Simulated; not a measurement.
# TiSi3O8: the cell at several levels of theory, part 2 of 3

The system is TiSi3O8 built on the tetragonal host prototype, a generated structure that needn't be the ground state.

Plane waves.

## (3) Relaxation with r2SCAN

The cell of step 2 is the starting point.

Input file input.yaml:

```yaml
crystal:
  lattice:
    - [2.896000448, 0.0, 0.0]
    - [0.0, 6.3398002384, 0.0]
    - [0.0, 0.0, 7.5175837753]
  atoms:
    - { symbol: Si, position: [0.0, 0.7483677641, -0.0575716848] }
    - { symbol: Si, position: [0.5, 0.0, 0.5351768926] }
    - { symbol: O, position: [0.5, 0.786374801, 0.6590443446] }
    - { symbol: O, position: [0.5, 0.7178033711, 0.0468151523] }
    - { symbol: O, position: [0.0, 0.0, 0.4240552898] }
    - { symbol: O, position: [0.0, 0.0, 0.8946561954] }
    - { symbol: Si, position: [0.0, 0.2516322359, -0.0575716848] }
    - { symbol: Ti, position: [0.5, 0.5, 0.5849201443] }
    - { symbol: O, position: [0.5, 0.213625199, 0.6590443446] }
    - { symbol: O, position: [0.5, 0.2821966289, 0.0468151523] }
    - { symbol: O, position: [0.0, 0.5, 0.4412753629] }
    - { symbol: O, position: [0.0, 0.5, 0.8233404908] }
kpoints:
  mp_grid: { grid: [8, 4, 4] }
hamiltonian:
  xc: r2scan
scf:
  occupations: { method: fermi_dirac, width: 0.02 }
relax:
  f_tol: 0.005
  cell: {}
```

Output:

```text
Engine: dft, x86_64-unknown-linux-gnu
Pseudopotentials: kind: paw
Pseudopotential: Si, paw, valence charge 4, recommended cutoff 500 eV (meta_gga), Si.paw
Pseudopotential: O, paw, valence charge 6, recommended cutoff 500 eV (meta_gga), O.paw
Pseudopotential: Ti, paw, valence charge 12, recommended cutoff 500 eV (meta_gga), Ti.paw
Functional definition: r2SCAN
  parameter k0 = 0.174
  parameter k1 = 0.065
  parameter a1 = 4.9479
  exchange = r2scan_x(k0 = k0, k1 = k1, a1 = a1)
  correlation = r2scan_c
Crystal: 12 atoms, lattice volume = 138.023 Å³
Basis set: ecut = 500 eV, 3519 PW (Γ), exchange–correlation on 96×192×240 points (64 copies of the dense FFT grid, shifted against one another)
Bands: 48, of which v1, the nominal top of the filled ones, is band 36 counted from 1 (35 counted from 0)
Symmetry: 4 space group operations
Space group: Pmm2 (ITA 25), of the structure as read, at distance tolerance 5.2e-5 Å
k-points: 45 of 128 (time reversal used)
Non-local potential: Si, projectors of the file, l = 0: 2, l = 1: 2, l = 2: 2
Non-local potential: O, projectors of the file, l = 0: 2, l = 1: 2, l = 2: 1
Non-local potential: Ti, projectors of the file, l = 0: 3, l = 1: 2, l = 2: 3, l = 3: 1
PAW form: soft (Blöchl's): semilocal exchange-correlation on the pseudo side does not see the compensation charge
PAW frozen core: Si, regenerated for the run's functional (the file was generated under x = pbe(κ = 0.804, μ = 0.2195149727645171), c = pbe(β = 0.06672455060314922))
PAW frozen core: O, regenerated for the run's functional (the file was generated under x = pbe(κ = 0.804, μ = 0.2195149727645171), c = pbe(β = 0.06672455060314922))
PAW frozen core: Ti, regenerated for the run's functional (the file was generated under x = pbe(κ = 0.804, μ = 0.2195149727645171), c = pbe(β = 0.06672455060314922))
PAW one-centre angular grid: Si, 302 points (default); XC on 160 Gauss nodes
PAW one-centre angular grid: O, 302 points (default); XC on 160 Gauss nodes
PAW one-centre angular grid: Ti, 590 points (default); XC on 160 Gauss nodes
Initial density: superposition of atomic densities (neutral atoms: chi_scale 0, normalization atom), corrected by the library's trained network
Initial wavefunctions: pseudopotential atomic-orbital guess
Functional: x = r2scan, c = r2scan; τ floored in thin density (d = 2e-4 eV/Å³)
SCF iter   1: F=—  HF=-8982.752096 eV  |F-HF|=—  |Δ(HF+E_count)|=         —  Δρ=1.65e-2  dr2=5.61e-1  dr2_τ=9.10e-1  ethr=1.77e-3  ⟨swp⟩=6.6  Hψ=9727  notcnv=0  defer=21
preconditioner: auto → Resta (q_TF=auto, 2.448 Å⁻¹)  ε∞=3.9  [insulator: Δε(μ)=4.410 eV  Ē_g=14.965 eV  σ=0.020 eV  W_gap=1.00  n_scr=30 (ndim 8)  ℏωp=25.3 eV  f_vac=0.136  D(μ)=0.00/eV (n_scr^D=0)  ε∞_Penn≈3.9]
SCF iter   2: F=—  HF=-8982.974575 eV  |F-HF|=—  |Δ(HF+E_count)|=   2.22e-1  Δρ=1.03e-2  dr2=1.16e-1  dr2_τ=2.56e-2  ethr=7.80e-4  ⟨swp⟩=3.0  Hψ=4709  notcnv=0  defer=201
SCF iter   3: F=—  HF=-8982.959776 eV  |F-HF|=—  |Δ(HF+E_count)|=   1.48e-2  Δρ=4.28e-3  dr2=2.68e-2  dr2_τ=2.08e-3  ethr=1.61e-4  ⟨swp⟩=2.7  Hψ=3461  notcnv=0  defer=66
automatic band count: iteration 3 solves 45 bands in place of 48: the levels show a gap, and the empty bands left out lie too high to hold charge; the band table lists the bands solved (type scf.n_extra_bands for more)
SCF iter   4: F=—  HF=-8982.955854 eV  |F-HF|=—  |Δ(HF+E_count)|=   3.92e-3  Δρ=1.67e-3  dr2=4.65e-3  dr2_τ=4.35e-4  ethr=3.72e-5  ⟨swp⟩=2.3  Hψ=2767  notcnv=0  defer=66
SCF iter   5: F=—  HF=-8982.954988 eV  |F-HF|=—  |Δ(HF+E_count)|=   8.67e-4  Δρ=4.26e-4  dr2=2.99e-4  dr2_τ=2.92e-5  ethr=6.46e-6  ⟨swp⟩=2.2  Hψ=3461  notcnv=0  defer=112
SCF iter   6: F=—  HF=-8982.955104 eV  |F-HF|=—  |Δ(HF+E_count)|=   1.17e-4  Δρ=1.71e-4  dr2=4.85e-5  dr2_τ=3.67e-6  ethr=4.15e-7  ⟨swp⟩=2.2  Hψ=2972  notcnv=0  defer=22
automatic band count: iteration 6 solves 43 bands in place of 45: the levels show a gap, and the empty bands left out lie too high to hold charge; the band table lists the bands solved (type scf.n_extra_bands for more)
SCF iter   7: F=—  HF=-8982.955246 eV  |F-HF|=—  |Δ(HF+E_count)|=   1.42e-4  Δρ=7.20e-5  dr2=7.25e-6  dr2_τ=8.48e-7  ethr=6.73e-8  ⟨swp⟩=2.0  Hψ=2970  notcnv=0  defer=22
SCF iter   8: F=—  HF=-8982.955247 eV  |F-HF|=—  |Δ(HF+E_count)|=   7.14e-7  Δρ=2.29e-5  dr2=8.64e-7  dr2_τ=8.95e-8  ethr=1.01e-8  ⟨swp⟩=2.0  Hψ=3142  notcnv=0  defer=22
SCF iter   9: F=—  HF=-8982.955247 eV  |F-HF|=—  |Δ(HF+E_count)|=   4.41e-7  Δρ=1.09e-5  dr2=2.03e-7  dr2_τ=1.46e-8  ethr=1.20e-9  ⟨swp⟩=2.0  Hψ=3157  notcnv=0  defer=22
SCF iter  10: F=-8982.955247 eV  HF=-8982.955247 eV  |F-HF|=5.09e-9  |Δ(HF+E_count)|=   1.24e-8  Δρ=3.70e-6  dr2=2.25e-8  dr2_τ=1.96e-9  ethr=1.39e-10  ⟨swp⟩=4.3  Hψ=6756  notcnv=0
SCF 1 converged in 10 iterations: F = -8982.955247 eV  dr2 = 2.25e-8
relax step   1: F+E_penalty+E_count = -8982.95524719 eV  Δ(F+E_penalty+E_count) = +0.000e0 eV  max|allowed force component| = 4.986e-1 eV/Å  Δτ_max = 0.0000 Å  P = -5.715 GPa  Ω = 138.023 Å³  (10 SCF iters, dr2 threshold 1.00e-7 eV, accepted)
[... from here on, the SCF cycles and remarks between the steps are left out ...]
relax step   2: F+E_penalty+E_count = -8983.04398438 eV  Δ(F+E_penalty+E_count) = -8.874e-2 eV  max|allowed force component| = 2.819e-1 eV/Å  Δτ_max = 0.0706 Å  P = -2.681 GPa  Ω = 131.824 Å³  energy of the carried Pulay correction = +3.197e-3 eV  (8 SCF iters, dr2 threshold 1.20e-6 eV, accepted)
relax step   3: F+E_penalty+E_count = -8983.09251070 eV  Δ(F+E_penalty+E_count) = -4.853e-2 eV  max|allowed force component| = 1.602e-1 eV/Å  Δτ_max = 0.1147 Å  P = +1.468 GPa  Ω = 123.849 Å³  energy of the carried Pulay correction = +7.532e-3 eV  (8 SCF iters, dr2 threshold 1.20e-6 eV, accepted)
relax step   4: F+E_penalty+E_count = -8983.09634063 eV  Δ(F+E_penalty+E_count) = -3.830e-3 eV  max|allowed force component| = 1.034e-1 eV/Å  Δτ_max = 0.0050 Å  P = +0.576 GPa  Ω = 124.426 Å³  energy of the carried Pulay correction = +7.210e-3 eV  (5 SCF iters, dr2 threshold 1.20e-6 eV, accepted)
relax step   5: F+E_penalty+E_count = -8983.09619860 eV  Δ(F+E_penalty+E_count) = +1.420e-4 eV  max|allowed force component| = 1.942e-1 eV/Å  Δτ_max = 0.0432 Å  P = +0.541 GPa  Ω = 123.576 Å³  energy of the carried Pulay correction = +7.685e-3 eV  (7 SCF iters, dr2 threshold 1.20e-6 eV, rejected (line search))
relax step   6: F+E_penalty+E_count = -8983.10006770 eV  Δ(F+E_penalty+E_count) = -3.727e-3 eV  max|allowed force component| = 3.455e-2 eV/Å  Δτ_max = 0.0208 Å  P = -0.028 GPa  Ω = 124.271 Å³  energy of the carried Pulay correction = +7.296e-3 eV  (11 SCF iters, accepted)
relax step   7: F+E_penalty+E_count = -8983.10005057 eV  Δ(F+E_penalty+E_count) = +1.713e-5 eV  max|allowed force component| = 1.417e-1 eV/Å  Δτ_max = 0.0068 Å  P = +0.085 GPa  Ω = 124.316 Å³  energy of the carried Pulay correction = +7.271e-3 eV  (7 SCF iters, dr2 threshold 7.46e-8 eV, accepted)
relax step   8: F+E_penalty+E_count = -8983.10079269 eV  Δ(F+E_penalty+E_count) = -7.421e-4 eV  max|allowed force component| = 2.648e-2 eV/Å  Δτ_max = 0.0144 Å  P = +0.053 GPa  Ω = 123.774 Å³  energy of the carried Pulay correction = +7.574e-3 eV  (6 SCF iters, dr2 threshold 1.20e-6 eV, accepted)
relax step   9: F+E_penalty+E_count = -8983.10068254 eV  Δ(F+E_penalty+E_count) = +1.101e-4 eV  max|allowed force component| = 3.410e-2 eV/Å  Δτ_max = 0.0113 Å  P = +0.002 GPa  Ω = 124.050 Å³  energy of the carried Pulay correction = +7.420e-3 eV  (7 SCF iters, dr2 threshold 4.38e-8 eV, accepted)
relax step  10: F+E_penalty+E_count = -8983.10080507 eV  Δ(F+E_penalty+E_count) = -1.225e-4 eV  max|allowed force component| = 5.464e-3 eV/Å  Δτ_max = 0.0048 Å  P = -0.015 GPa  Ω = 124.026 Å³  energy of the carried Pulay correction = +7.433e-3 eV  (6 SCF iters, dr2 threshold 7.27e-8 eV, accepted)
relax step  11: F+E_penalty+E_count = -8983.10080782 eV  Δ(F+E_penalty+E_count) = -2.742e-6 eV  max|allowed force component| = 3.489e-3 eV/Å  Δτ_max = 0.0009 Å  P = +0.010 GPa  Ω = 124.024 Å³  energy of the carried Pulay correction = +7.434e-3 eV  (6 SCF iters, dr2 threshold 1.87e-9 eV, accepted)
relax step  12: F+E_penalty+E_count = -8983.09124480 eV  Δ(F+E_penalty+E_count) = +9.563e-3 eV  max|allowed force component| = 3.743e-3 eV/Å  Δτ_max = 0.0000 Å  P = +0.056 GPa  Ω = 124.024 Å³  stress off target by 6.59e-2 GPa  SCF on the basis re-selected at this cell (its energy is not comparable with the rows above)  (7 SCF iters)
relax step  13: F+E_penalty+E_count = -8983.09118848 eV  Δ(F+E_penalty+E_count) = +5.632e-5 eV  max|allowed force component| = 2.734e-3 eV/Å  Δτ_max = 0.0018 Å  P = -0.031 GPa  Ω = 124.147 Å³  energy of the carried Pulay correction = -7.047e-5 eV  (7 SCF iters, dr2 threshold 1.09e-8 eV, accepted)
relax step  14: F+E_penalty+E_count = -8983.09124773 eV  Δ(F+E_penalty+E_count) = -5.925e-5 eV  max|allowed force component| = 2.741e-3 eV/Å  Δτ_max = 0.0000 Å  P = -0.031 GPa  Ω = 124.147 Å³  stress off target by 4.53e-2 GPa  SCF on the basis re-selected at this cell (its energy is not comparable with the rows above)  (5 SCF iters)
basis re-selected at this cell: Δ(F+E_penalty+E_count) = -5.925e-5 eV, ΔP = -0.000 GPa vs the last step (what re-selecting the basis moved, of the pressure what is left beyond the Pulay correction that the steps carried, after the strain that the cell walked since its last selection, with what the two solves' SCF thresholds leave and, on support functions, any second-order correction that the steps lacked; it is no measure of the basis error at this ecutwfc). This SCF's stress stands 4.53e-2 GPa from its target on what of the cell is left free (relax.cell.stress_tol is 5.00e-2 GPa) and its largest allowed force component is 2.74e-3 eV/Å (relax.f_tol is 5.00e-3 eV/Å): within both
SCF converged after 5 iterations
Free energy (F): -8983.091248 eV
Harris-Foulkes:  -8983.091248 eV  (|F-HF|=2.91e-11)
Internal energy: -8983.091248 eV  (E = F + TS)
E sigma→0 (E₀):  -8983.091248 eV
Fermi energy:    7.896910 eV
--- Per-component energies (eV) ---
  E_band       = -354.951209
  E_kinetic    = 1841.493190
  E_local      = -4624.269345  (includes V_loc(G=0)·N_el)
  E_nonlocal   = 448.448382
  E_hartree    = 1767.981666
  E_xc         = -842.435516
  E_vxc        = -1141.528284  (∫ρ·V_xc dr)
  E_paw        = -3898.425678  (= ΣΔE_a)
  E_vpaw       = -487.011970  (= ΣTr[D̂ρ^β])
  E_aug_tail   = 0.008320  (compensation charges beyond the density's cutoff)
  E_vtau       = 71.944856  (kinetic-family band-sum trace: ∫τ·v_τ [+ j·A + Jᵃ·Aᵃ] dr)
  E_ewald      = -3675.153983
  E_core_change = -0.738283  (= ΣΔE_core)
  E_smearing   = -0.000000  (= −TS)
  E_closure    = 0.000000  (closes the sum)
  Σ components = -8983.091248   (vs F -8983.091248, Δ=0.00e0)
--- Forces (eV/Å), atoms counted from 1 ---
  atom   1  Si     0.00000000     0.00110200     0.00125655
  atom   2  Si     0.00000000     0.00000000     0.00105036
  atom   3  O      0.00000000    -0.00099206     0.00073783
  atom   4  O      0.00000000    -0.00037374    -0.00273994
  atom   5  O      0.00000000     0.00000000     0.00132399
  atom   6  O      0.00000000    -0.00000000    -0.00135472
  atom   7  Si     0.00000000    -0.00110200     0.00125655
  atom   8  Ti     0.00000000    -0.00000000    -0.00063866
  atom   9  O      0.00000000     0.00099206     0.00073783
  atom  10  O      0.00000000     0.00037374    -0.00273994
  atom  11  O      0.00000000     0.00000000     0.00227676
  atom  12  O      0.00000000     0.00000000    -0.00114888
  max |Σ_I F_I| component: 1.77e-5 eV/Å
--- Stress (GPa, compression-positive) ---
       -0.025926       0.000000       0.000000
        0.000000      -0.045286       0.000000
        0.000000       0.000000      -0.022711
  P = ⅓ Tr σ = -0.0313 GPa (-0.313 kbar)
--- Band table (eV; the first three rows and the last of 45) ---
  k-point 0: bands = ["-52.2504", "-27.5929", "-27.5040", "-27.2941", "-15.2219", "-14.2589", "-13.7932", "-13.4521", "-12.7623", "-12.1976", "-12.0754", "-11.4193", "-2.3262", "-0.4400", "-0.3409", "0.7660", "0.8651", "1.1996", "1.2909", "1.4481", "1.5778", "2.2579", "2.6721", "2.7272", "3.1636", "3.2204", "4.0551", "4.2599", "4.4764", "4.7161", "4.7990", "4.8800", "5.0629", "5.0807", "5.1649", "5.6996", "10.2305", "10.4527", "11.1191", "11.2194", "12.6376", "13.4493", "13.4511", "14.0348", "14.1743", "15.4901", "16.3102", "17.3617"]
[... 3 lines left out ...]
--- Relaxed structure (12 steps of the walk, 11 accepted, 2 SCFs on fresh bases) ---
  F+E_penalty+E_count = -8983.09124773 eV   max|allowed force component| = 2.741e-3 eV/Å   (the final SCF, on the basis selected at the relaxed cell)
  cell:  # Å, volume = 124.1465 Å³
    - [2.885879874085315, 3.244492035193926e-33, -4.324751399172416e-17]
    - [7.102703106422084e-33, 6.262050677277083, 6.600640932579358e-33]
    - [-1.1226407431351527e-16, 7.826882443517285e-33, 6.869732012973713]
  atoms:
    - { symbol: Si, position: [8.15645751155228e-18, 0.7483158504801067, -0.03870392070835844] }
    - { symbol: Si, position: [0.5, 2.8502532459369948e-21, 0.514439246471397] }
    - { symbol: O, position: [0.5, 0.7872157711590086, 0.6499090563218635] }
    - { symbol: O, position: [0.5, 0.7187825394880498, 0.07202299692436379] }
    - { symbol: O, position: [-1.244565740158069e-17, 2.850253245936995e-21, 0.39526561885696726] }
    - { symbol: O, position: [4.636147410328539e-18, 2.850253245936995e-21, 0.9053806717438367] }
    - { symbol: Si, position: [8.156457511552282e-18, 0.2516841495198933, -0.03870392070835844] }
    - { symbol: Ti, position: [0.5, 0.49999999999999994, 0.5711259282776913] }
    - { symbol: O, position: [0.5, 0.2127842288409912, 0.6499090563218635] }
    - { symbol: O, position: [0.5, 0.28121746051194996, 0.07202299692436379] }
    - { symbol: O, position: [-1.1148125682515856e-17, 0.49999999999999994, 0.41548718155487957] }
    - { symbol: O, position: [3.67650271313076e-18, 0.49999999999999994, 0.8318450880194892] }
```

Run time: 32 s. Hardware: 1 × NVIDIA H100 80GB HBM3 with 2 threads of AMD EPYC 7R13 (Zen 3), shared host; peak host memory 1.4 GiB.

Step by step:

```tsv
step	energy change (meV/atom)	largest force (eV/Å)	pressure (GPa)	volume (Å³/atom)
1	0.0	0.4986	-5.72	11.502
2	-7.4	0.2819	-2.68	10.985
3	-11.4	0.1602	1.47	10.321
4	-11.8	0.1034	0.58	10.369
5*	-11.7	0.1942	0.54	10.298
6	-12.1	0.0346	-0.03	10.356
7	-12.1	0.1417	0.08	10.360
8	-12.1	0.0265	0.05	10.314
9	-12.1	0.0341	0.00	10.338
10	-12.1	0.0055	-0.01	10.335
11	-12.1	0.0035	0.01	10.335
12	-11.3	0.0037	0.06	10.335
13	-11.3	0.0027	-0.03	10.346
14	-11.3	0.0027	-0.03	10.346
```

A star marks a trial step that the optimiser took back.

Step 12 solves the same cell on a plane-wave basis chosen anew, so the energy can jump there without a move.

The table lists every geometry solved, with passes on a fresh basis, whose energies don't compare exactly with the rows above.

|  | before | after | change |
| --- | --- | --- | --- |
| a (Å) | 2.896 | 2.886 | -0.35 % |
| b (Å) | 6.340 | 6.262 | -1.23 % |
| c (Å) | 7.518 | 6.870 | -8.62 % |
| volume (Å³/atom) | 11.502 | 10.346 | -10.05 % |
| shortest distance (Å) | 1.635 | 1.622 | -0.80 % |
| space group | Pmm2 | Pmm2 | same |

[end of part 2 of 3]
